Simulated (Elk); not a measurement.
# HgPd (Potarite): the cost of one run

Program: Elk 11.2.3 (patched build). Level of theory: DFT LDA, all-electron APW+lo and all-electron LAPW, scalar-relativistic unless said. These are calculated values, not measurements.

## (1) The starting structure

The structure is tetragonal, space group P4/mmm (No. 123). Conventional cell: a = 3.026 Å, b = 3.026 Å, c = 3.702 Å, α = 90.00°, β = 90.00°, γ = 90.00°. Around Hg (site symmetry 4/mmm) lie 8 Pd at 2.83 Å and 4 Hg at 3.03 Å. Around Pd (site symmetry 4/mmm) lie 8 Hg at 2.83 Å and 4 Pd at 3.03 Å.

Structure file:

```cif
data_structure
_symmetry_space_group_name_H-M 'P4/mmm'
_symmetry_Int_Tables_number 123
_cell_length_a 3.0260
_cell_length_b 3.0260
_cell_length_c 3.7020
_cell_angle_alpha 90.000
_cell_angle_beta 90.000
_cell_angle_gamma 90.000
_cell_volume 33.90
loop_
_atom_site_label
_atom_site_type_symbol
_atom_site_symmetry_multiplicity
_atom_site_Wyckoff_symbol
_atom_site_fract_x
_atom_site_fract_y
_atom_site_fract_z
_atom_site_occupancy
Hg1 Hg 1 a 0.00000 0.00000 0.00000 1
Pd1 Pd 1 d 0.50000 0.50000 0.50000 1
```

Cartesian axes are those of the input's lattice vectors. The structure goes back to a database entry.

## (2) Reference run, ground state, Elk

Input file elk.in:

```
tasks
  0

xctype
  3

rgkmax
  7.5

gmaxvr
  14.0

lmaxapw
  9

lmaxo
  7

lmaxi
  2

nrmtscf
  1.5

lradstp
  4

nempty
  5

epspot
  1e-06

epsengy
  0.0001

maxscl
  150

swidth
  0.001

sppath
  './'

avec
  5.71831125312 0.00000000000 0.00000000000
  0.00000000000 5.71831125312 0.00000000000
  0.00000000000 0.00000000000 6.99576611336

atoms
  2
  'Hg.in'
  1
  0.000000000000 0.000000000000 0.000000000000   0.000 0.000 0.000
  'Pd.in'
  1
  0.500000000000 0.500000000000 0.500000000000   0.000 0.000 0.000

ngridk
  10 10 8
```

The species files are Elk's own, with muffin-tin radii of Pd 2.37, Hg 2.55 bohr.

Run with:

```sh
OMP_NUM_THREADS=1 elk
```

What time and memory should one allow on 1 thread of Arm Neoverse V2, shared host?

About 25 s, with a peak of 0.06 GiB.
